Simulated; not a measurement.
# TlTe2: which structure is lowest

2 trial structures of TlTe2 are relaxed, then compared.

Method: DFT PBE, scalar-relativistic, plane waves, PAW.

## (1) The structure to begin with

Symmetry: I4/mmm, No. 139, tetragonal system. Conventional cell: a = 4.210 Å, b = 4.210 Å, c = 10.327 Å, α = 90.00°, β = 90.00°, γ = 90.00°. Tl (site symmetry 4/mmm) is surrounded by 10 Te at 3.43 to 3.46 Å. Te (site symmetry 4mm) is surrounded by 5 Te at 3.41 to 3.46 Å and 5 Tl at 3.43 to 3.46 Å.

As a file:

```cif
data_structure
_symmetry_space_group_name_H-M 'P 1'
_symmetry_Int_Tables_number 1
_cell_length_a 5.9602
_cell_length_b 5.9602
_cell_length_c 5.9602
_cell_angle_alpha 138.639
_cell_angle_beta 138.639
_cell_angle_gamma 59.926
_cell_volume 91.51
loop_
_atom_site_label
_atom_site_type_symbol
_atom_site_fract_x
_atom_site_fract_y
_atom_site_fract_z
_atom_site_occupancy
Tl1 Tl 0.00000 0.00000 0.00000 1
Te1 Te 0.66500 0.66500 0.00000 1
Te2 Te 0.33500 0.33500 0.00000 1
```

This is candidate A: MoSi2 (C11b) type (I4/mmm, No. 139).

## (2) Quick check of gap, pressure and forces (candidate A)

Contents of input.yaml:

```yaml
crystal:
  lattice:
    - [-2.1049222685, 2.1049222685, 5.16363744]
    - [2.1049222685, -2.1049222685, 5.16363744]
    - [2.1049222685, 2.1049222685, -5.16363744]
  atoms:
    - { symbol: Tl, position: [0.0, 0.0, 0.0] }
    - { symbol: Te, position: [0.665, 0.665, 0.0] }
    - { symbol: Te, position: [0.335, 0.335, 0.0] }
basis:
  ecutwfc: 420
kpoints:
  mp_grid: { grid: [6, 6, 6] }
hamiltonian:
  xc: pbe
scf:
  occupations: { method: gaussian, width: 0.1 }
  lower_state_search: "off"
output:
  forces: true
  stress: true
  eigenvalues: true
```

Launch:

```console
> dft run input.yaml --threads 1 --pin off --max-ram 2560MiB --backend cpu --events-out ev --progress --plain --runs-dir out
```

Log (excerpt; [...] marks lines left out):

```text
[...]
SCF converged after 7 iterations
Free energy (F): -25403.645774 eV
[...]
E sigma→0 (E₀):  -25403.636531 eV
Entropy (-TS):   -0.018487 eV (-6.162 meV/atom)
Fermi energy:    9.641550 eV
[...]
--- Forces (eV/Å), atoms counted from 1 ---
  atom   1  Tl    -0.00000000     0.00000000     0.00000000
  atom   2  Te     0.00000000    -0.00000000    -0.16322635
  atom   3  Te    -0.00000000    -0.00000000     0.16322635
[...]
--- Stress (GPa, compression-positive) ---
        0.789250       0.000000      -0.000000
        0.000000       0.789250      -0.000000
       -0.000000      -0.000000       0.677307
  P = ⅓ Tr σ = 0.7519 GPa (7.519 kbar)
--- Band table (eV; the first three rows and the last of 30) ---
  k-point 0: bands = ["-27.3359", "-27.3275", "-27.3129", "-27.3129", "-27.3054", "-27.3054", "-27.2560", "-27.2538", "-27.2455", "-27.2376", "-2.9431", "-1.2579", "-1.2347", "-1.1835", "-1.1835", "-1.1495", "0.1775", "4.5558", "7.0681", "7.8373", "7.8373", "8.0115", "9.1770", "9.1770", [...]
[...]
```

It took 3.2 s on 1 thread of Intel Xeon at 2.60GHz (Ice Lake), shared host; peak memory 0.4 GiB.

From the probe: pressure 0.8 GPa, largest force 0.16 eV/Å, gap on this mesh none (metal). By this gap the next run takes a mesh of 16×16×16.

## (3) Relaxing cell and atoms (candidate A)

input.yaml, as its differences from that of step 2:

```diff
@@ -12,3 +12,3 @@
 kpoints:
-  mp_grid: { grid: [6, 6, 6] }
+  mp_grid: { grid: [16, 16, 16] }
 hamiltonian:
@@ -17,3 +17,2 @@
   occupations: { method: gaussian, width: 0.1 }
-  lower_state_search: "off"
 output:
@@ -22 +21,6 @@
   eigenvalues: true
+relax:
+  adjacent_minimum: "off"
+  f_tol: 0.01
+  max_steps: 80
+  cell: { stress_tol: 0.05 }
```

Launch:

```console
> dft run input.yaml --threads 1 --pin off --max-ram 2560MiB --backend cpu --events-out ev --progress --plain --runs-dir out
```

Log:

```text
Warning: RAYON_NUM_THREADS=1 ignored (pool sized by the plan → 1); use --threads N
basis.fft_grid_basis auto: the FFT boxes are laid along the combinations [[1, 0, 1], [0, 1, 1], [0, 0, 1]] of the cell's own vectors, 4.210, 4.210 and 5.960 Å long. The dense box has 30×30×40 points. Along the cell's own vectors, as sized, it would have 40×40×40, 1.78 times as many. Of the 16 symmetry operations that the crystal satisfies within crystal.symmetry.tolerance (time reversal apart; of a slab, those that keep its plane) the dense box along the cell's own vectors carries 16, and the one as laid loses 12 of those. basis.fft_grid_basis: typed keeps the cell's own vectors: state it where this run's energies or levels are differenced outside the engine with another run's, or held beside a run that keeps those vectors.
Engine: dft, x86_64-unknown-linux-gnu
Pseudopotentials: kind: paw
Pseudopotential: Tl, paw, valence charge 13, recommended cutoff 420 eV (normal), Tl.paw
Pseudopotential: Te, paw, valence charge 16, recommended cutoff 420 eV (normal), Te.paw
Functional definition: PBE
  parameter kappa = 0.804
  parameter beta = 0.06672455060314922
  exchange = pbe_x(kappa = kappa, mu = beta*pi^2/3)
  correlation = pbe_c(beta = beta)
Crystal: 3 atoms, lattice volume = 91.514 Å³
Basis set: ecut = 420 eV, 1757 PW (Γ), FFT grids on a1+a3, a2+a3, a3, exchange–correlation on 60×60×80 points (8 copies of the dense FFT grid, shifted against one another)
Bands: 27, of which v1, the nominal top of the filled ones, is band 23 counted from 1 (22 counted from 0)
Symmetry: 16 space group operations
Space group: I4/mmm (ITA 139), of the structure as read, at distance tolerance 4.5e-5 Å
k-points: 349 of 4096
Non-local potential: Tl, projectors of the file, l = 0: 2, l = 1: 2, l = 2: 2, l = 3: 1
Non-local potential: Te, projectors of the file, l = 0: 2, l = 1: 2, l = 2: 2, l = 3: 2
PAW form: soft (Blöchl's): semilocal exchange-correlation on the pseudo side does not see the compensation charge
PAW one-centre angular grid: Tl, 590 points (default); XC on 64 Gauss nodes
PAW one-centre angular grid: Te, 590 points (default); XC on 64 Gauss nodes
Initial density: superposition of atomic densities (neutral atoms: chi_scale 0, normalization atom), corrected by the library's trained network
Initial wavefunctions: pseudopotential atomic-orbital guess
Functional: x = pbe(κ = 0.804, μ = 0.2195149727645171), c = pbe(β = 0.06672455060314922)
SCF iter   1: F=—  HF=-25403.645524 eV  |F-HF|=—  |Δ(HF+E_count)|=         —  Δρ=1.19e-3  dr2=2.34e-3  ethr=1.77e-3  ⟨swp⟩=6.4  Hψ=41691  notcnv=0
preconditioner: auto → Kerker (q_TF=auto, 2.424 Å⁻¹)  [metal: Δε(μ)=0.002 eV  Ē_g=10.173 eV  σ=0.100 eV  W_gap=0.01  n_scr=22 (ndim 8)  ℏωp=19.4 eV  f_vac=0.000  D(μ)=2.85/eV (n_scr^D=22)]
SCF iter   2: F=—  HF=-25403.642896 eV  |F-HF|=—  |Δ(HF+E_count)|=   2.63e-3  Δρ=7.46e-4  dr2=1.23e-3  ethr=5.20e-6  ⟨swp⟩=2.1  Hψ=19852  notcnv=0
SCF iter   3: F=—  HF=-25403.642858 eV  |F-HF|=—  |Δ(HF+E_count)|=   3.79e-5  Δρ=2.65e-4  dr2=1.53e-4  ethr=2.74e-6  ⟨swp⟩=3.0  Hψ=17186  notcnv=0
SCF iter   4: F=—  HF=-25403.642800 eV  |F-HF|=—  |Δ(HF+E_count)|=   5.77e-5  Δρ=1.13e-4  dr2=1.91e-5  ethr=3.40e-7  ⟨swp⟩=3.0  Hψ=17425  notcnv=0
SCF iter   5: F=—  HF=-25403.642801 eV  |F-HF|=—  |Δ(HF+E_count)|=   5.46e-7  Δρ=3.74e-5  dr2=2.36e-6  ethr=4.24e-8  ⟨swp⟩=2.0  Hψ=17245  notcnv=0
SCF iter   6: F=-25403.642801 eV  HF=-25403.642801 eV  |F-HF|=5.40e-9  |Δ(HF+E_count)|=   3.69e-7  Δρ=8.54e-6  dr2=8.01e-8  ethr=2.22e-10  ⟨swp⟩=5.6  Hψ=49842  notcnv=0
SCF 1 converged in 6 iterations: F = -25403.642801 eV  dr2 = 8.01e-8
relax step   1: F+E_penalty+E_count = -25403.64280104 eV  Δ(F+E_penalty+E_count) = +0.000e0 eV  max|allowed force component| = 1.047e-1 eV/Å  Δτ_max = 0.0000 Å  P = +0.807 GPa  Ω = 91.514 Å³  (6 SCF iters, dr2 threshold 1.00e-7 eV, accepted)
Crystal: 3 atoms, lattice volume = 93.410 Å³
Basis set: ecut = 420 eV, 1797 PW (Γ), FFT grids on a1+a3, a2+a3, a3, exchange–correlation on 60×60×80 points (8 copies of the dense FFT grid, shifted against one another)
Initial density: handed on by an earlier stage of this run
Initial wavefunctions: those handed on with the density
iter 1 solved again at ethr=2.57e-6 eV; its pass at ethr=3.10e-3 eV (dr2=1.16e-3 eV) is discarded
SCF iter   1: F=—  HF=-25403.653086 eV  |F-HF|=—  |Δ(HF+E_count)|=         —  Δρ=8.73e-4  dr2=1.27e-3  ethr=2.57e-6  ⟨swp⟩=2.0  Hψ=54240  notcnv=0
preconditioner: auto → Kerker (q_TF=auto, 2.416 Å⁻¹)  [metal: Δε(μ)=0.007 eV  Ē_g=10.101 eV  σ=0.100 eV  W_gap=0.04  n_scr=24 (ndim 8)  ℏωp=19.2 eV  f_vac=0.000  D(μ)=2.96/eV (n_scr^D=22)]
SCF iter   2: F=—  HF=-25403.652883 eV  |F-HF|=—  |Δ(HF+E_count)|=   2.03e-4  Δρ=5.32e-4  dr2=5.48e-4  ethr=2.57e-6  ⟨swp⟩=1.0  Hψ=9423  notcnv=0
SCF iter   3: F=—  HF=-25403.652754 eV  |F-HF|=—  |Δ(HF+E_count)|=   1.29e-4  Δρ=1.07e-4  dr2=1.69e-5  ethr=1.22e-6  ⟨swp⟩=2.1  Hψ=12056  notcnv=0
SCF iter   4: F=—  HF=-25403.652763 eV  |F-HF|=—  |Δ(HF+E_count)|=   9.78e-6  Δρ=3.49e-5  dr2=2.36e-6  ethr=3.75e-8  ⟨swp⟩=2.3  Hψ=13463  notcnv=0
SCF iter   5: F=-25403.652764 eV  HF=-25403.652764 eV  |F-HF|=8.09e-8  |Δ(HF+E_count)|=   2.49e-7  Δρ=1.14e-5  dr2=1.64e-7  ethr=6.67e-10  ⟨swp⟩=4.7  Hψ=47321  notcnv=0
SCF 2 converged in 5 iterations: F = -25403.652764 eV  dr2 = 1.64e-7
relax step   2: F+E_penalty+E_count = -25403.65276360 eV  Δ(F+E_penalty+E_count) = -9.963e-3 eV  max|allowed force component| = 1.241e-1 eV/Å  Δτ_max = 0.0217 Å  P = +0.015 GPa  Ω = 93.410 Å³  energy of the carried Pulay correction = -3.764e-4 eV  (5 SCF iters, dr2 threshold 3.00e-7 eV, accepted)
Crystal: 3 atoms, lattice volume = 95.407 Å³
Basis set: ecut = 420 eV, 1897 PW (Γ), FFT grids on a1+a3, a2+a3, a3, exchange–correlation on 60×60×80 points (8 copies of the dense FFT grid, shifted against one another)
iter 1 solved again at ethr=2.79e-5 eV; its pass at ethr=3.10e-3 eV (dr2=1.26e-2 eV) is discarded
SCF iter   1: F=—  HF=-25403.695847 eV  |F-HF|=—  |Δ(HF+E_count)|=         —  Δρ=3.47e-3  dr2=1.25e-2  ethr=2.79e-5  ⟨swp⟩=1.4  Hψ=51511  notcnv=0
preconditioner: auto → Kerker (q_TF=auto, 2.407 Å⁻¹)  [metal: Δε(μ)=0.005 eV  Ē_g=10.071 eV  σ=0.100 eV  W_gap=0.03  n_scr=32 (ndim 8)  ℏωp=19.0 eV  f_vac=0.000  D(μ)=3.03/eV (n_scr^D=24)]
SCF iter   2: F=—  HF=-25403.693687 eV  |F-HF|=—  |Δ(HF+E_count)|=   2.16e-3  Δρ=2.03e-3  dr2=4.42e-3  ethr=2.77e-5  ⟨swp⟩=1.0  Hψ=9423  notcnv=0
SCF iter   3: F=—  HF=-25403.692715 eV  |F-HF|=—  |Δ(HF+E_count)|=   9.72e-4  Δρ=2.51e-4  dr2=8.50e-5  ethr=9.83e-6  ⟨swp⟩=2.1  Hψ=13551  notcnv=0
SCF iter   4: F=—  HF=-25403.692729 eV  |F-HF|=—  |Δ(HF+E_count)|=   1.42e-5  Δρ=1.15e-4  dr2=1.74e-5  ethr=1.89e-7  ⟨swp⟩=2.2  Hψ=13991  notcnv=0
SCF iter   5: F=—  HF=-25403.692736 eV  |F-HF|=—  |Δ(HF+E_count)|=   6.94e-6  Δρ=2.00e-5  dr2=5.30e-7  ethr=3.86e-8  ⟨swp⟩=2.0  Hψ=12463  notcnv=0
SCF iter   6: F=-25403.692736 eV  HF=-25403.692736 eV  |F-HF|=1.27e-8  |Δ(HF+E_count)|=   3.45e-7  Δρ=6.49e-6  dr2=6.07e-8  ethr=6.67e-10  ⟨swp⟩=6.8  Hψ=41883  notcnv=0
SCF 3 converged in 6 iterations: F = -25403.692736 eV  dr2 = 6.07e-8
relax step   3: F+E_penalty+E_count = -25403.69273629 eV  Δ(F+E_penalty+E_count) = -3.997e-2 eV  max|allowed force component| = 3.922e-1 eV/Å  Δτ_max = 0.0761 Å  P = -0.381 GPa  Ω = 95.407 Å³  energy of the carried Pulay correction = -7.591e-4 eV  (6 SCF iters, dr2 threshold 3.00e-7 eV, accepted)
[... from here on, the SCF cycles and remarks between the steps are left out ...]
relax step   4: F+E_penalty+E_count = -25403.98473166 eV  Δ(F+E_penalty+E_count) = -2.920e-1 eV  max|allowed force component| = 3.879e-1 eV/Å  Δτ_max = 0.1949 Å  P = +1.153 GPa  Ω = 99.771 Å³  energy of the carried Pulay correction = -1.551e-3 eV  (6 SCF iters, dr2 threshold 3.00e-7 eV, accepted)
relax step   5: F+E_penalty+E_count = -25403.55885207 eV  Δ(F+E_penalty+E_count) = +4.259e-1 eV  max|allowed force component| = 4.485e0 eV/Å  Δτ_max = 0.1951 Å  P = +6.650 GPa  Ω = 107.276 Å³  energy of the carried Pulay correction = -2.786e-3 eV  (7 SCF iters, dr2 threshold 3.00e-7 eV, rejected (line search))
relax step   6: F+E_penalty+E_count = -25404.06165975 eV  Δ(F+E_penalty+E_count) = -7.693e-2 eV  max|allowed force component| = 3.002e-1 eV/Å  Δτ_max = 0.0173 Å  P = +0.724 GPa  Ω = 103.826 Å³  energy of the carried Pulay correction = -2.237e-3 eV  (11 SCF iters, accepted)
relax step   7: F+E_penalty+E_count = -25404.10401458 eV  Δ(F+E_penalty+E_count) = -4.235e-2 eV  max|allowed force component| = 7.481e-2 eV/Å  Δτ_max = 0.0278 Å  P = +0.556 GPa  Ω = 108.181 Å³  energy of the carried Pulay correction = -2.925e-3 eV  (7 SCF iters, dr2 threshold 3.00e-7 eV, accepted)
relax step   8: F+E_penalty+E_count = -25404.10683797 eV  Δ(F+E_penalty+E_count) = -2.823e-3 eV  max|allowed force component| = 3.605e-3 eV/Å  Δτ_max = 0.0199 Å  P = +0.016 GPa  Ω = 111.547 Å³  energy of the carried Pulay correction = -3.427e-3 eV  (5 SCF iters, dr2 threshold 3.00e-7 eV, accepted)
relax step   9: F+E_penalty+E_count = -25404.10779414 eV  Δ(F+E_penalty+E_count) = -9.562e-4 eV  max|allowed force component| = 3.425e-2 eV/Å  Δτ_max = 0.0075 Å  P = +0.066 GPa  Ω = 111.112 Å³  energy of the carried Pulay correction = -3.363e-3 eV  (5 SCF iters, dr2 threshold 1.04e-7 eV, accepted)
relax step  10: F+E_penalty+E_count = -25404.10825707 eV  Δ(F+E_penalty+E_count) = -4.629e-4 eV  max|allowed force component| = 4.931e-4 eV/Å  Δτ_max = 0.0109 Å  P = -0.007 GPa  Ω = 110.869 Å³  energy of the carried Pulay correction = -3.328e-3 eV  (5 SCF iters, dr2 threshold 7.33e-8 eV, accepted)
relax step  11: F+E_penalty+E_count = -25404.11216642 eV  Δ(F+E_penalty+E_count) = -3.909e-3 eV  max|allowed force component| = 4.447e-4 eV/Å  Δτ_max = 0.0000 Å  P = +0.042 GPa  Ω = 110.869 Å³  stress off target by 6.49e-2 GPa  SCF on the basis re-selected at this cell (its energy is not comparable with the rows above)  (7 SCF iters)
relax step  12: F+E_penalty+E_count = -25404.11219611 eV  Δ(F+E_penalty+E_count) = -2.968e-5 eV  max|allowed force component| = 2.029e-4 eV/Å  Δτ_max = 0.0006 Å  P = +0.004 GPa  Ω = 111.096 Å³  energy of the carried Pulay correction = -3.484e-5 eV  (6 SCF iters, dr2 threshold 1.05e-8 eV, accepted)
iter 1 solved again at ethr=3.40e-7 eV; its pass at ethr=3.10e-3 eV (dr2=1.53e-4 eV) is discarded
SCF iter   1: F=—  HF=-25404.112228 eV  |F-HF|=—  |Δ(HF+E_count)|=         —  Δρ=3.37e-6  dr2=7.76e-9  ethr=3.40e-7  ⟨swp⟩=3.2  Hψ=66530  notcnv=0
eigensolver tolerance schedule: the retry pair's looser diagonalisation over-reported the residual by 19729.55 of it (diagonalisation noise at an unbounded share of the residual, at the tolerance the schedule requests for it); recorded, not acted on — ethr = c·dr2/N_el stays at c = 1.0e-1
preconditioner: auto → Kerker (q_TF=auto, 2.347 Å⁻¹)  [metal: Δε(μ)=0.013 eV  Ē_g=10.096 eV  σ=0.100 eV  W_gap=0.07  n_scr=30 (ndim 8)  ℏωp=17.6 eV  f_vac=0.001  D(μ)=2.28/eV (n_scr^D=14)]
SCF iter   2: F=—  HF=-25404.112230 eV  |F-HF|=—  |Δ(HF+E_count)|=   2.30e-6  Δρ=1.42e-6  dr2=9.16e-10  ethr=1.73e-11  ⟨swp⟩=3.8  Hψ=25696  notcnv=0
SCF iter   3: F=—  HF=-25404.112230 eV  |F-HF|=—  |Δ(HF+E_count)|=  9.35e-10  Δρ=7.10e-7  dr2=3.88e-10  ethr=2.04e-12  ⟨swp⟩=2.0  Hψ=11305  notcnv=0
SCF iter   4: F=—  HF=-25404.112230 eV  |F-HF|=—  |Δ(HF+E_count)|=  4.62e-10  Δρ=1.67e-7  dr2=8.56e-11  ethr=1.00e-12  ⟨swp⟩=2.0  Hψ=11387  notcnv=0
SCF iter   5: F=-25404.112230 eV  HF=-25404.112230 eV  |F-HF|=0.00e0  |Δ(HF+E_count)|=  4.37e-11  Δρ=7.53e-8  dr2=1.61e-11  ethr=1.00e-12  ⟨swp⟩=6.6  Hψ=42203  notcnv=0
SCF 13 converged in 5 iterations: F = -25404.112230 eV  dr2 = 1.61e-11
relax step  13: F+E_penalty+E_count = -25404.11222996 eV  Δ(F+E_penalty+E_count) = -3.385e-5 eV  max|allowed force component| = 2.034e-4 eV/Å  Δτ_max = 0.0000 Å  P = +0.004 GPa  Ω = 111.096 Å³  stress off target by 5.51e-3 GPa  SCF on the basis re-selected at this cell (its energy is not comparable with the rows above)  (5 SCF iters)
basis re-selected at this cell: Δ(F+E_penalty+E_count) = -3.385e-5 eV, ΔP = -0.000 GPa vs the last step (what re-selecting the basis moved, of the pressure what is left beyond the Pulay correction that the steps carried, after the strain that the cell walked since its last selection, with what the two solves' SCF thresholds leave and, on support functions, any second-order correction that the steps lacked; it is no measure of the basis error at this ecutwfc). This SCF's stress stands 5.51e-3 GPa from its target on what of the cell is left free (relax.cell.stress_tol is 5.00e-2 GPa) and its largest allowed force component is 2.03e-4 eV/Å (relax.f_tol is 1.00e-2 eV/Å): within both
SCF converged after 5 iterations
Free energy (F): -25404.112230 eV
Harris-Foulkes:  -25404.112230 eV  (|F-HF|=0.00e0)
Internal energy: -25404.100847 eV  (E = F + TS)
E sigma→0 (E₀):  -25404.106538 eV
Entropy (-TS):   -0.011383 eV (-3.794 meV/atom)
Fermi energy:    6.900897 eV
--- Per-component energies (eV) ---
  E_band       = -596.319742
  E_kinetic    = 690.904744
  E_local      = -3799.331395  (includes V_loc(G=0)·N_el)
  E_nonlocal   = -303.039345
  E_hartree    = 2096.573776
  E_xc         = -478.196846
  E_vxc        = -348.477746  (∫ρ·V_xc dr)
  E_paw        = -19486.788495  (= ΣΔE_a)
  E_vpaw       = -1029.523293  (= ΣTr[D̂ρ^β])
  E_aug_tail   = -0.000352  (compensation charges beyond the density's cutoff)
  E_ewald      = -4124.222934
  E_smearing   = -0.011383  (= −TS)
  E_closure    = 0.000000  (closes the sum)
  Σ components = -25404.112230   (vs F -25404.112230, Δ=0.00e0)
--- Forces (eV/Å), atoms counted from 1 ---
  atom   1  Tl    -0.00000000    -0.00000000    -0.00000000
  atom   2  Te     0.00000000     0.00000000    -0.00020344
  atom   3  Te    -0.00000000     0.00000000     0.00020344
  max |Σ_I F_I| component: 1.73e-18 eV/Å
--- Stress (GPa, compression-positive) ---
        0.005510       0.000000      -0.000000
        0.000000       0.005510      -0.000000
       -0.000000      -0.000000      -0.000353
  P = ⅓ Tr σ = 0.0036 GPa (0.036 kbar)
--- Band table (eV; the first three rows and the last of 349) ---
  k-point 0: bands = ["-29.8420", "-29.7278", "-29.7278", "-29.6820", "-29.6806", "-29.6806", "-29.5711", "-29.5693", "-29.5653", "-29.5649", "-5.2146", "-3.7545", "-3.7540", "-3.7377", "-3.7307", "-3.7307", "-2.1353", "2.4965", "3.0505", "5.2248", "5.2248", "6.3513", "6.3513", "7.3489", "11.9813", "11.9813", "11.9869"]
  k-point 1: bands = ["-29.8420", "-29.7278", "-29.7278", "-29.6820", "-29.6806", "-29.6805", "-29.5711", "-29.5693", "-29.5653", "-29.5650", "-5.1915", "-3.7547", "-3.7518", "-3.7396", "-3.7353", "-3.7314", "-2.1350", "2.3645", "3.0651", "5.1680", "5.4506", "6.1777", "6.2841", "7.6127", "11.3679", "11.6557", "12.4368"]
  k-point 2: bands = ["-29.8421", "-29.7280", "-29.7277", "-29.6819", "-29.6806", "-29.6804", "-29.5710", "-29.5693", "-29.5652", "-29.5650", "-5.1283", "-3.7574", "-3.7466", "-3.7453", "-3.7392", "-3.7334", "-2.1380", "2.0670", "3.1452", "5.0117", "5.9217", "5.9244", "6.1065", "8.1113", "10.3593", "11.5052", "12.5413"]
  k-point 348: bands = ["-29.8428", "-29.7293", "-29.7293", "-29.6812", "-29.6790", "-29.6790", "-29.5701", "-29.5697", "-29.5664", "-29.5646", "-4.8613", "-3.7547", "-3.7374", "-3.7259", "-3.7259", "-3.6485", "-3.0773", "1.8526", "4.4928", "4.4928", "5.1321", "7.7066", "7.7066", "7.9377", "10.7342", "10.8774", "12.3526"]
--- Relaxed structure (11 steps of the walk, 10 accepted, 2 SCFs on fresh bases) ---
  F+E_penalty+E_count = -25404.11222996 eV   max|allowed force component| = 2.034e-4 eV/Å   (the final SCF, on the basis selected at the relaxed cell)
  cell:  # Å, volume = 111.0963 Å³
    - [-2.3189947123004795, 2.3189947123004795, 5.164642675939527]
    - [2.3189947123004795, -2.3189947123004795, 5.164642675939527]
    - [2.3189947123004795, 2.3189947123004795, -5.164642675939527]
  atoms:
    - { symbol: Tl, position: [7.838830974570798e-19, 7.838830974570819e-19, 7.19581752184568e-34] }
    - { symbol: Te, position: [0.6321961040278528, 0.6321961040278528, 6.9330542665945195e-34] }
    - { symbol: Te, position: [0.3678038959721473, 0.3678038959721473, 2.6249840901317376e-34] }
```

Run time: 7.5 min. Hardware: 1 thread of Intel Xeon at 2.60GHz (Ice Lake), shared host; peak memory 1 GiB.

The steps of the relaxation:

| step | E - E(step 1) (eV/cell) | largest force component (eV/Å) | pressure (GPa) | volume (Å³) |
| --- | --- | --- | --- | --- |
| 1 | 0.0000 | 0.1047 | 0.81 | 91.51 |
| 2 | -0.0100 | 0.1241 | 0.02 | 93.41 |
| 3 | -0.0499 | 0.3922 | -0.38 | 95.41 |
| 4 | -0.3419 | 0.3879 | 1.15 | 99.77 |
| 5 | 0.0839 | 4.4845 | 6.65 | 107.28 |
| 6 | -0.4189 | 0.3002 | 0.72 | 103.83 |
| 7 | -0.4612 | 0.0748 | 0.56 | 108.18 |
| 8 | -0.4640 | 0.0036 | 0.02 | 111.55 |
| 9 | -0.4650 | 0.0343 | 0.07 | 111.11 |
| 10 | -0.4655 | 0.0005 | -0.01 | 110.87 |
| 11 | -0.4694 | 0.0004 | 0.04 | 110.87 |
| 12 | -0.4694 | 0.0002 | 0.00 | 111.10 |
| 13 | -0.4694 | 0.0002 | 0.00 | 111.10 |

Step 1 is the start. Steps 11, 13 each repeat the geometry before them on a plane-wave basis chosen anew, so the energy can jump there without any move. Step 5 was tried and not accepted.

Lengths and angles in the start's conventional setting:

|  | before | after | change |
| --- | --- | --- | --- |
| a (Å) | 4.210 | 4.638 | +10.2 % |
| b (Å) | 4.210 | 4.638 | +10.2 % |
| c (Å) | 10.327 | 10.329 | 0.0 % |
| volume (Å³/atom) | 30.50 | 37.03 | +21.4 % |
| shortest distance (Å) | 3.408 | 2.731 | -19.9 % |
| space group (0.01 Å) | I4/mmm | I4/mmm | same |


The run keeps the 16 symmetry operations of the start, so it could not have lowered the symmetry.

(Part 1 of 3 ends here.)
